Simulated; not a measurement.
# HfWS3: a trial structure relaxed, part 2 of 2

Aim: relax HfWS3 from this start, KNbO3 type (P4mm, No. 99), and see where it ends.

DFT PBE, scalar-relativistic, plane waves, PAW.

## 4. The relaxation

Contents of input.yaml:

```yaml
crystal:
  lattice:
    - [4.7858264675, 0.0, 0.0]
    - [0.0, 4.7858264675, 0.0]
    - [0.0, 0.0, 4.7380235734]
  atoms:
    - { symbol: Hf, position: [0.0, 0.0, 0.8039520717] }
    - { symbol: W, position: [0.5, 0.5, 0.5424176779] }
    - { symbol: S, position: [0.5, 0.5, 0.066830769] }
    - { symbol: S, position: [0.5, 0.0, 0.6143997407] }
    - { symbol: S, position: [0.0, 0.5, 0.6143997407] }
basis:
  ecutwfc: 420
kpoints:
  mp_grid: { grid: [8, 8, 8] }
hamiltonian:
  xc: pbe
scf:
  occupations: { method: gaussian, width: 0.1 }
output:
  forces: true
  stress: true
  eigenvalues: true
relax:
  adjacent_minimum: "off"
  f_tol: 0.01
  max_steps: 80
  cell: { stress_tol: 0.05 }
```

Launch:

```bash
> dft run input.yaml --threads 1 --pin off --max-ram 2560MiB --backend cpu --events-out ev --progress --plain --runs-dir out
```

What it wrote:

```text
Warning: RAYON_NUM_THREADS=1 ignored (pool sized by the plan → 1); use --threads N
Engine: dft, x86_64-unknown-linux-gnu
Pseudopotentials: kind: paw
Pseudopotential: Hf, paw, valence charge 26, recommended cutoff 420 eV (normal), Hf.paw
Pseudopotential: W, paw, valence charge 14, recommended cutoff 420 eV (normal), W.paw
Pseudopotential: S, paw, valence charge 6, recommended cutoff 420 eV (normal), S.paw
Functional definition: PBE
  parameter kappa = 0.804
  parameter beta = 0.06672455060314922
  exchange = pbe_x(kappa = kappa, mu = beta*pi^2/3)
  correlation = pbe_c(beta = beta)
Crystal: 5 atoms, lattice volume = 108.520 Å³
Basis set: ecut = 420 eV, 2103 PW (Γ), exchange–correlation on 64×64×64 points (8 copies of the dense FFT grid, shifted against one another)
Bands: 35, of which v1, the nominal top of the filled ones, is band 29 counted from 1 (28 counted from 0)
Symmetry: 8 space group operations
Space group: P4mm (ITA 99), of the structure as read, at distance tolerance 4.8e-5 Å
k-points: 75 of 512 (time reversal used)
Non-local potential: Hf, projectors of the file, l = 0: 3, l = 1: 2, l = 2: 2, l = 3: 3
Non-local potential: W, projectors of the file, l = 0: 3, l = 1: 2, l = 2: 2, l = 3: 1
Non-local potential: S, projectors of the file, l = 0: 2, l = 1: 2, l = 2: 2
PAW form: soft (Blöchl's): semilocal exchange-correlation on the pseudo side does not see the compensation charge
PAW one-centre angular grid: Hf, 590 points (default); XC on 64 Gauss nodes
PAW one-centre angular grid: W, 590 points (default); XC on 64 Gauss nodes
PAW one-centre angular grid: S, 110 points (default); XC on 64 Gauss nodes
Initial density: superposition of atomic densities (neutral atoms: chi_scale 0, normalization atom), corrected by the library's trained network
Initial wavefunctions: pseudopotential atomic-orbital guess
Functional: x = pbe(κ = 0.804, μ = 0.2195149727645171), c = pbe(β = 0.06672455060314922)
SCF iter   1: F=—  HF=-28813.191548 eV  |F-HF|=—  |Δ(HF+E_count)|=         —  Δρ=7.47e-3  dr2=1.54e-1  ethr=1.77e-3  ⟨swp⟩=5.5  Hψ=11245  notcnv=0
preconditioner: auto → LDOS  [metal: Δε(μ)=0.037 eV  Ē_g=9.818 eV  σ=0.100 eV  W_gap=0.20  n_scr=26 (ndim 8)  ℏωp=23.1 eV  f_vac=0.046  D(μ)=3.97/eV (n_scr^D=26)  β→1.0]
SCF iter   2: F=—  HF=-28813.177208 eV  |F-HF|=—  |Δ(HF+E_count)|=   1.43e-2  Δρ=3.42e-3  dr2=2.06e-2  ethr=2.65e-4  ⟨swp⟩=2.0  Hψ=4172  notcnv=0  defer=26
SCF iter   3: F=—  HF=-28813.174592 eV  |F-HF|=—  |Δ(HF+E_count)|=   2.62e-3  Δρ=8.56e-4  dr2=1.91e-3  ethr=3.55e-5  ⟨swp⟩=2.0  Hψ=4156  notcnv=0  defer=27
SCF iter   4: F=—  HF=-28813.174251 eV  |F-HF|=—  |Δ(HF+E_count)|=   3.41e-4  Δρ=2.61e-4  dr2=9.21e-5  ethr=3.29e-6  ⟨swp⟩=2.0  Hψ=4222  notcnv=0  defer=27
SCF iter   5: F=—  HF=-28813.174343 eV  |F-HF|=—  |Δ(HF+E_count)|=   9.20e-5  Δρ=1.55e-4  dr2=3.56e-5  ethr=1.59e-7  ⟨swp⟩=2.0  Hψ=4710  notcnv=0  defer=9
SCF iter   6: F=—  HF=-28813.174346 eV  |F-HF|=—  |Δ(HF+E_count)|=   2.53e-6  Δρ=5.09e-5  dr2=4.28e-6  ethr=6.14e-8  ⟨swp⟩=2.0  Hψ=4657  notcnv=0  defer=7
SCF iter   7: F=—  HF=-28813.174348 eV  |F-HF|=—  |Δ(HF+E_count)|=   1.97e-6  Δρ=1.73e-5  dr2=5.06e-7  ethr=7.38e-9  ⟨swp⟩=2.0  Hψ=3403  notcnv=0  defer=7
SCF iter   8: F=-28813.174348 eV  HF=-28813.174348 eV  |F-HF|=5.07e-8  |Δ(HF+E_count)|=   1.14e-7  Δρ=6.44e-6  dr2=8.86e-8  ethr=1.72e-10  ⟨swp⟩=7.2  Hψ=10735  notcnv=0
SCF 1 converged in 8 iterations: F = -28813.174348 eV  dr2 = 8.86e-8
relax step   1: F+E_penalty+E_count = -28813.17434762 eV  Δ(F+E_penalty+E_count) = +0.000e0 eV  max|allowed force component| = 4.495e-1 eV/Å  Δτ_max = 0.0000 Å  P = +0.321 GPa  Ω = 108.520 Å³  (8 SCF iters, dr2 threshold 1.00e-7 eV, accepted)
Crystal: 5 atoms, lattice volume = 109.917 Å³
Basis set: ecut = 420 eV, 2147 PW (Γ), exchange–correlation on 64×64×64 points (8 copies of the dense FFT grid, shifted against one another)
Initial density: handed on by an earlier stage of this run
Initial wavefunctions: those handed on with the density
iter 1 solved again at ethr=1.28e-4 eV; its pass at ethr=3.10e-3 eV (dr2=7.42e-2 eV) is discarded
SCF iter   1: F=—  HF=-28813.235466 eV  |F-HF|=—  |Δ(HF+E_count)|=         —  Δρ=9.52e-3  dr2=7.38e-2  ethr=1.28e-4  ⟨swp⟩=1.0  Hψ=13144  notcnv=0
preconditioner: auto → LDOS  [metal: Δε(μ)=0.005 eV  Ē_g=9.834 eV  σ=0.100 eV  W_gap=0.03  n_scr=26 (ndim 8)  ℏωp=23.0 eV  f_vac=0.037  D(μ)=3.96/eV (n_scr^D=26)  β→1.0]
SCF iter   2: F=—  HF=-28813.230728 eV  |F-HF|=—  |Δ(HF+E_count)|=   4.74e-3  Δρ=6.13e-3  dr2=4.68e-2  ethr=1.27e-4  ⟨swp⟩=2.9  Hψ=5414  notcnv=0
SCF iter   3: F=—  HF=-28813.214764 eV  |F-HF|=—  |Δ(HF+E_count)|=   1.60e-2  Δρ=9.25e-4  dr2=1.00e-3  ethr=8.07e-5  ⟨swp⟩=2.0  Hψ=4875  notcnv=0
SCF iter   4: F=—  HF=-28813.214684 eV  |F-HF|=—  |Δ(HF+E_count)|=   7.97e-5  Δρ=2.17e-4  dr2=6.11e-5  ethr=1.73e-6  ⟨swp⟩=2.0  Hψ=4422  notcnv=0
SCF iter   5: F=—  HF=-28813.214642 eV  |F-HF|=—  |Δ(HF+E_count)|=   4.26e-5  Δρ=1.13e-4  dr2=3.40e-5  ethr=1.05e-7  ⟨swp⟩=2.0  Hψ=4723  notcnv=0
SCF iter   6: F=—  HF=-28813.214638 eV  |F-HF|=—  |Δ(HF+E_count)|=   4.04e-6  Δρ=5.48e-5  dr2=6.35e-6  ethr=5.86e-8  ⟨swp⟩=2.0  Hψ=3754  notcnv=0
SCF iter   7: F=-28813.214638 eV  HF=-28813.214638 eV  |F-HF|=1.44e-8  |Δ(HF+E_count)|=   2.08e-7  Δρ=1.37e-5  dr2=2.67e-7  ethr=8.62e-10  ⟨swp⟩=3.5  Hψ=10962  notcnv=0
SCF 2 converged in 7 iterations: F = -28813.214638 eV  dr2 = 2.67e-7
relax step   2: F+E_penalty+E_count = -28813.21463755 eV  Δ(F+E_penalty+E_count) = -4.029e-2 eV  max|allowed force component| = 3.313e-1 eV/Å  Δτ_max = 0.0770 Å  P = -0.595 GPa  Ω = 109.917 Å³  energy of the carried Pulay correction = -2.097e-4 eV  (7 SCF iters, dr2 threshold 5.00e-7 eV, accepted)
Crystal: 5 atoms, lattice volume = 109.447 Å³
Basis set: ecut = 420 eV, 2163 PW (Γ), exchange–correlation on 64×64×64 points (8 copies of the dense FFT grid, shifted against one another)
iter 1 solved again at ethr=1.06e-4 eV; its pass at ethr=3.10e-3 eV (dr2=6.14e-2 eV) is discarded
SCF iter   1: F=—  HF=-28813.251404 eV  |F-HF|=—  |Δ(HF+E_count)|=         —  Δρ=7.99e-3  dr2=6.26e-2  ethr=1.06e-4  ⟨swp⟩=1.1  Hψ=13787  notcnv=0
preconditioner: auto → LDOS  [metal: Δε(μ)=0.012 eV  Ē_g=9.844 eV  σ=0.100 eV  W_gap=0.07  n_scr=26 (ndim 8)  ℏωp=23.0 eV  f_vac=0.035  D(μ)=4.67/eV (n_scr^D=32)  β→1.0]
SCF iter   2: F=—  HF=-28813.247120 eV  |F-HF|=—  |Δ(HF+E_count)|=   4.28e-3  Δρ=5.39e-3  dr2=3.44e-2  ethr=1.06e-4  ⟨swp⟩=3.0  Hψ=5556  notcnv=0
SCF iter   3: F=—  HF=-28813.234979 eV  |F-HF|=—  |Δ(HF+E_count)|=   1.21e-2  Δρ=8.13e-4  dr2=1.10e-3  ethr=5.92e-5  ⟨swp⟩=2.1  Hψ=4955  notcnv=0
SCF iter   4: F=—  HF=-28813.234886 eV  |F-HF|=—  |Δ(HF+E_count)|=   9.39e-5  Δρ=1.84e-4  dr2=4.97e-5  ethr=1.89e-6  ⟨swp⟩=2.0  Hψ=4182  notcnv=0
SCF iter   5: F=—  HF=-28813.234784 eV  |F-HF|=—  |Δ(HF+E_count)|=   1.01e-4  Δρ=1.02e-4  dr2=2.28e-5  ethr=8.57e-8  ⟨swp⟩=2.0  Hψ=4745  notcnv=0
SCF iter   6: F=—  HF=-28813.234780 eV  |F-HF|=—  |Δ(HF+E_count)|=   4.60e-6  Δρ=3.39e-5  dr2=1.38e-6  ethr=3.93e-8  ⟨swp⟩=2.0  Hψ=4408  notcnv=0
SCF iter   7: F=-28813.234780 eV  HF=-28813.234780 eV  |F-HF|=7.95e-9  |Δ(HF+E_count)|=   3.04e-7  Δρ=9.53e-6  dr2=9.96e-8  ethr=8.62e-10  ⟨swp⟩=6.4  Hψ=13388  notcnv=0
SCF 3 converged in 7 iterations: F = -28813.234780 eV  dr2 = 9.96e-8
relax step   3: F+E_penalty+E_count = -28813.23477998 eV  Δ(F+E_penalty+E_count) = -2.014e-2 eV  max|allowed force component| = 2.932e-1 eV/Å  Δτ_max = 0.0672 Å  P = +0.136 GPa  Ω = 109.447 Å³  energy of the carried Pulay correction = -1.395e-4 eV  (7 SCF iters, dr2 threshold 5.00e-7 eV, accepted)
[... from here on, the SCF cycles and remarks between the steps are left out ...]
relax step   4: F+E_penalty+E_count = -28813.26147066 eV  Δ(F+E_penalty+E_count) = -2.669e-2 eV  max|allowed force component| = 2.191e-1 eV/Å  Δτ_max = 0.1172 Å  P = -0.329 GPa  Ω = 111.169 Å³  energy of the carried Pulay correction = -3.955e-4 eV  (8 SCF iters, dr2 threshold 5.00e-7 eV, accepted)
relax step   5: F+E_penalty+E_count = -28813.31648241 eV  Δ(F+E_penalty+E_count) = -5.501e-2 eV  max|allowed force component| = 2.114e-1 eV/Å  Δτ_max = 0.1955 Å  P = -0.406 GPa  Ω = 112.821 Å³  energy of the carried Pulay correction = -6.374e-4 eV  (8 SCF iters, dr2 threshold 5.00e-7 eV, accepted)
relax step   6: F+E_penalty+E_count = -28813.35708212 eV  Δ(F+E_penalty+E_count) = -4.060e-2 eV  max|allowed force component| = 3.596e-1 eV/Å  Δτ_max = 0.1903 Å  P = -0.801 GPa  Ω = 114.134 Å³  energy of the carried Pulay correction = -8.271e-4 eV  (8 SCF iters, dr2 threshold 5.00e-7 eV, accepted)
relax step   7: F+E_penalty+E_count = -28813.44772860 eV  Δ(F+E_penalty+E_count) = -9.065e-2 eV  max|allowed force component| = 5.947e-1 eV/Å  Δτ_max = 0.1697 Å  P = -0.747 GPa  Ω = 113.921 Å³  energy of the carried Pulay correction = -7.965e-4 eV  (9 SCF iters, dr2 threshold 5.00e-7 eV, accepted)
relax step   8: F+E_penalty+E_count = -28813.49898941 eV  Δ(F+E_penalty+E_count) = -5.126e-2 eV  max|allowed force component| = 1.004e0 eV/Å  Δτ_max = 0.1951 Å  P = -0.117 GPa  Ω = 112.034 Å³  energy of the carried Pulay correction = -5.226e-4 eV  (7 SCF iters, dr2 threshold 5.00e-7 eV, accepted)
relax step   9: F+E_penalty+E_count = -28813.63641469 eV  Δ(F+E_penalty+E_count) = -1.374e-1 eV  max|allowed force component| = 5.233e-1 eV/Å  Δτ_max = 0.1905 Å  P = +0.247 GPa  Ω = 109.554 Å³  energy of the carried Pulay correction = -1.555e-4 eV  (8 SCF iters, dr2 threshold 5.00e-7 eV, accepted)
relax step  10: F+E_penalty+E_count = -28813.73969880 eV  Δ(F+E_penalty+E_count) = -1.033e-1 eV  max|allowed force component| = 2.951e-1 eV/Å  Δτ_max = 0.1984 Å  P = -0.731 GPa  Ω = 106.937 Å³  energy of the carried Pulay correction = +2.411e-4 eV  (8 SCF iters, dr2 threshold 5.00e-7 eV, accepted)
relax step  11: F+E_penalty+E_count = -28813.76496376 eV  Δ(F+E_penalty+E_count) = -2.526e-2 eV  max|allowed force component| = 1.141e-1 eV/Å  Δτ_max = 0.0606 Å  P = +0.464 GPa  Ω = 104.541 Å³  energy of the carried Pulay correction = +6.127e-4 eV  (7 SCF iters, dr2 threshold 5.00e-7 eV, accepted)
relax step  12: F+E_penalty+E_count = -28813.77048958 eV  Δ(F+E_penalty+E_count) = -5.526e-3 eV  max|allowed force component| = 1.087e-1 eV/Å  Δτ_max = 0.0283 Å  P = +0.031 GPa  Ω = 104.540 Å³  energy of the carried Pulay correction = +6.129e-4 eV  (6 SCF iters, dr2 threshold 5.00e-7 eV, accepted)
relax step  13: F+E_penalty+E_count = -28813.77141338 eV  Δ(F+E_penalty+E_count) = -9.238e-4 eV  max|allowed force component| = 1.596e-2 eV/Å  Δτ_max = 0.0181 Å  P = -0.016 GPa  Ω = 104.775 Å³  energy of the carried Pulay correction = +5.761e-4 eV  (5 SCF iters, dr2 threshold 5.00e-7 eV, accepted)
relax step  14: F+E_penalty+E_count = -28813.77149504 eV  Δ(F+E_penalty+E_count) = -8.166e-5 eV  max|allowed force component| = 9.245e-3 eV/Å  Δτ_max = 0.0030 Å  P = -0.014 GPa  Ω = 104.663 Å³  energy of the carried Pulay correction = +5.935e-4 eV  (6 SCF iters, dr2 threshold 1.59e-8 eV, accepted)
Initial wavefunctions: pseudopotential atomic-orbital guess (no wavefunctions were taken with the density)
iter 1 solved again at ethr=1.57e-7 eV; its pass at ethr=3.10e-3 eV (dr2=9.12e-5 eV) is discarded
SCF iter   1: F=—  HF=-28813.770766 eV  |F-HF|=—  |Δ(HF+E_count)|=         —  Δρ=4.61e-5  dr2=3.17e-7  ethr=1.57e-7  ⟨swp⟩=3.0  Hψ=17534  notcnv=0
preconditioner: auto → LDOS  [metal: Δε(μ)=0.009 eV  Ē_g=10.047 eV  σ=0.100 eV  W_gap=0.05  n_scr=26 (ndim 8)  ℏωp=23.5 eV  f_vac=0.024  D(μ)=3.46/eV (n_scr^D=26)  β→1.0]
SCF iter   2: F=—  HF=-28813.770942 eV  |F-HF|=—  |Δ(HF+E_count)|=   1.76e-4  Δρ=2.72e-5  dr2=8.60e-7  ethr=5.46e-10  ⟨swp⟩=3.3  Hψ=6015  notcnv=0
SCF iter   3: F=—  HF=-28813.770941 eV  |F-HF|=—  |Δ(HF+E_count)|=   1.07e-6  Δρ=7.68e-6  dr2=9.17e-8  ethr=5.46e-10  ⟨swp⟩=2.0  Hψ=4742  notcnv=0
SCF iter   4: F=—  HF=-28813.770941 eV  |F-HF|=—  |Δ(HF+E_count)|=   3.54e-8  Δρ=1.25e-6  dr2=2.26e-9  ethr=1.58e-10  ⟨swp⟩=2.0  Hψ=4714  notcnv=0
SCF iter   5: F=—  HF=-28813.770941 eV  |F-HF|=—  |Δ(HF+E_count)|=  3.93e-10  Δρ=3.76e-7  dr2=2.47e-10  ethr=3.89e-12  ⟨swp⟩=2.0  Hψ=4719  notcnv=0
SCF iter   6: F=-28813.770941 eV  HF=-28813.770941 eV  |F-HF|=2.18e-11  |Δ(HF+E_count)|=    0.00e0  Δρ=1.63e-7  dr2=3.56e-11  ethr=1.00e-12  ⟨swp⟩=5.0  Hψ=9332  notcnv=0
SCF 15 converged in 6 iterations: F = -28813.770941 eV  dr2 = 3.56e-11
relax step  15: F+E_penalty+E_count = -28813.77094095 eV  Δ(F+E_penalty+E_count) = +5.541e-4 eV  max|allowed force component| = 9.264e-3 eV/Å  Δτ_max = 0.0000 Å  P = -0.015 GPa  Ω = 104.663 Å³  stress off target by 2.22e-2 GPa  SCF on the basis re-selected at this cell (its energy is not comparable with the rows above)  (6 SCF iters)
basis re-selected at this cell: Δ(F+E_penalty+E_count) = +5.541e-4 eV, ΔP = -0.002 GPa vs the last step (what re-selecting the basis moved, of the pressure what is left beyond the Pulay correction that the steps carried, after the strain that the cell walked since its last selection, with what the two solves' SCF thresholds leave and, on support functions, any second-order correction that the steps lacked; it is no measure of the basis error at this ecutwfc). This SCF's stress stands 2.22e-2 GPa from its target on what of the cell is left free (relax.cell.stress_tol is 5.00e-2 GPa) and its largest allowed force component is 9.26e-3 eV/Å (relax.f_tol is 1.00e-2 eV/Å): within both
SCF converged after 6 iterations
Free energy (F): -28813.770941 eV
Harris-Foulkes:  -28813.770941 eV  (|F-HF|=2.18e-11)
Internal energy: -28813.753658 eV  (E = F + TS)
E sigma→0 (E₀):  -28813.762300 eV
Entropy (-TS):   -0.017283 eV (-3.457 meV/atom)
Fermi energy:    11.764595 eV
--- Per-component energies (eV) ---
  E_band       = -382.474448
  E_kinetic    = 1195.780457
  E_local      = -8749.001382  (includes V_loc(G=0)·N_el)
  E_nonlocal   = -1158.175083
  E_hartree    = 3903.967523
  E_xc         = -857.094757
  E_vxc        = -766.007154  (∫ρ·V_xc dr)
  E_paw        = -17289.600484  (= ΣΔE_a)
  E_vpaw       = 1286.993630  (= ΣTr[D̂ρ^β])
  E_aug_tail   = -0.000054  (compensation charges beyond the density's cutoff)
  E_ewald      = -5859.629879
  E_smearing   = -0.017283  (= −TS)
  E_closure    = 0.000000  (closes the sum)
  Σ components = -28813.770941   (vs F -28813.770941, Δ=0.00e0)
--- Forces (eV/Å), atoms counted from 1 ---
  atom   1  Hf     0.00000000     0.00000000    -0.00328691
  atom   2  W      0.00000000     0.00000000    -0.00926158
  atom   3  S      0.00000000    -0.00000000     0.00516140
  atom   4  S     -0.00000000     0.00000000     0.00369903
  atom   5  S     -0.00000000     0.00000000     0.00369903
  max |Σ_I F_I| component: 1.10e-5 eV/Å
--- Stress (GPa, compression-positive) ---
       -0.022202       0.000000       0.000000
        0.000000      -0.022202       0.000000
        0.000000       0.000000      -0.001441
  P = ⅓ Tr σ = -0.0153 GPa (-0.153 kbar)
--- Band table (eV; the first three rows and the last of 75) ---
  k-point 0: bands = ["-62.7322", "-51.7664", "-27.2090", "-26.9824", "-26.9824", "-20.4591", "-20.4049", "-20.4049", "-3.8999", "-2.3280", "-1.7866", "-1.7537", "-1.7537", "-1.7346", "-1.6946", "-1.6946", "-1.6546", "-1.4899", "5.3913", "5.3913", "6.1541", "7.9899", "8.1378", "8.1378", "8.6754", "8.9401", "8.9401", "9.0074", "11.1449", "12.1461", "12.1991", "12.1991", "13.0668", "13.9564", "13.9564"]
  k-point 1: bands = ["-62.7322", "-51.7664", "-27.2103", "-26.9824", "-26.9824", "-20.4597", "-20.4048", "-20.4048", "-3.8464", "-2.3238", "-1.7791", "-1.7536", "-1.7536", "-1.7347", "-1.6946", "-1.6946", "-1.6533", "-1.4660", "5.3594", "5.3594", "5.9780", "7.9149", "8.0618", "8.0618", "8.5342", "8.6859", "8.9985", "8.9985", "11.2708", "12.1485", "12.3749", "12.3749", "13.4836", "13.9459", "13.9459"]
  k-point 2: bands = ["-62.7322", "-51.7663", "-27.2134", "-26.9823", "-26.9823", "-20.4611", "-20.4047", "-20.4047", "-3.7139", "-2.3138", "-1.7634", "-1.7534", "-1.7534", "-1.7347", "-1.6946", "-1.6946", "-1.6501", "-1.3983", "5.2836", "5.2836", "5.5406", "7.6854", "7.7434", "7.9239", "7.9239", "8.7116", "9.0951", "9.0951", "11.7434", "12.1544", "12.8231", "12.8231", "13.9270", "13.9270", "13.9473"]
  k-point 74: bands = ["-62.7321", "-51.7662", "-27.2171", "-26.9872", "-26.9872", "-20.4609", "-20.4169", "-20.4169", "-2.2237", "-2.2237", "-1.7618", "-1.7515", "-1.7451", "-1.7451", "-1.7405", "-1.6244", "-1.6244", "-1.3630", "3.2240", "4.3941", "5.8985", "5.8985", "5.9994", "6.5030", "7.3002", "10.2571", "10.2571", "11.0745", "12.6139", "12.6139", "13.0679", "13.1988", "13.1988", "13.5803", "13.8469"]
--- Relaxed structure (14 steps of the walk, 14 accepted, 1 SCFs on fresh bases) ---
  F+E_penalty+E_count = -28813.77094095 eV   max|allowed force component| = 9.264e-3 eV/Å   (the final SCF, on the basis selected at the relaxed cell)
  cell:  # Å, volume = 104.6634 Å³
    - [4.744750404904239, -3.864770634733952e-34, -3.671532102997254e-33]
    - [-3.864770634733952e-34, 4.744750404904239, 0.0]
    - [-3.6348592604911174e-33, 0.0, 4.64909116261978]
  atoms:
    - { symbol: Hf, position: [-4.7021950544756646e-33, -1.3177747429038154e-82, 0.7220021113756249] }
    - { symbol: W, position: [0.5, 0.5, 0.6887865051116407] }
    - { symbol: S, position: [0.5, 0.5, 0.16322594781753344] }
    - { symbol: S, position: [0.5, 5.345529420184391e-51, 0.5339927178476003] }
    - { symbol: S, position: [-5.823951088973881e-33, 0.5, 0.5339927178476003] }
```

It took 14 min on 1 thread of Intel Xeon at 2.50GHz (Skylake/Cascade Lake), shared host; peak memory 0.54 GiB.

Relaxation path:

| step | energy from step 1 (eV/cell) | largest force component (eV/Å) | pressure (GPa) | volume (Å³) |
| --- | --- | --- | --- | --- |
| 1 | 0.0000 | 0.4495 | 0.32 | 108.52 |
| 2 | -0.0403 | 0.3313 | -0.60 | 109.92 |
| 3 | -0.0604 | 0.2932 | 0.14 | 109.45 |
| 4 | -0.0871 | 0.2191 | -0.33 | 111.17 |
| 5 | -0.1421 | 0.2114 | -0.41 | 112.82 |
| 6 | -0.1827 | 0.3596 | -0.80 | 114.13 |
| 7 | -0.2734 | 0.5947 | -0.75 | 113.92 |
| 8 | -0.3246 | 1.0041 | -0.12 | 112.03 |
| 9 | -0.4621 | 0.5233 | 0.25 | 109.55 |
| 10 | -0.5654 | 0.2951 | -0.73 | 106.94 |
| 11 | -0.5906 | 0.1141 | 0.46 | 104.54 |
| 12 | -0.5961 | 0.1087 | 0.03 | 104.54 |
| 13 | -0.5971 | 0.0160 | -0.02 | 104.77 |
| 14 | -0.5971 | 0.0092 | -0.01 | 104.66 |
| 15 | -0.5966 | 0.0093 | -0.02 | 104.66 |

Step 1 is the start. Step 15 repeats the geometry before it on a plane-wave basis chosen anew for that cell, so its energy need not be comparable with the rows above.

|  | before | after | change |
| --- | --- | --- | --- |
| a (Å) | 4.786 | 4.745 | -0.9 % |
| b (Å) | 4.786 | 4.745 | -0.9 % |
| c (Å) | 4.738 | 4.649 | -1.9 % |
| volume (Å³/atom) | 21.70 | 20.93 | -3.6 % |
| shortest distance (Å) | 2.253 | 2.206 | -2.1 % |
| space group (0.01 Å) | P4mm | P4mm | same |

The run keeps the 8 symmetry operations of the start, so it could not have lowered the symmetry.

## 5. Results

What follows sums up all 2 parts. Changes of volume or cell count from the first structure of part 1.

Formation energies count from the elements, computed with the same settings in runs not shown here.

```
                          quantity                                                                      value
                              cell  a = 4.745 Å, b = 4.745 Å, c = 4.649 Å, α = 90.00°, β = 90.00°, γ = 90.00°
                       space group                                                              P4mm (No. 99)
                            volume                                                              20.93 Å³/atom
                   gap on the mesh                                                               none (metal)
formation energy from the elements                                                             -0.280 eV/atom
```

The space group stayed P4mm, and from the first guess the volume went from 17.13 to 20.93 Å³/atom. With -0.28 eV/atom it lies under the elements, which doesn't yet make it stable against other compounds of them. The runs treat Hf, W without spin-orbit coupling.
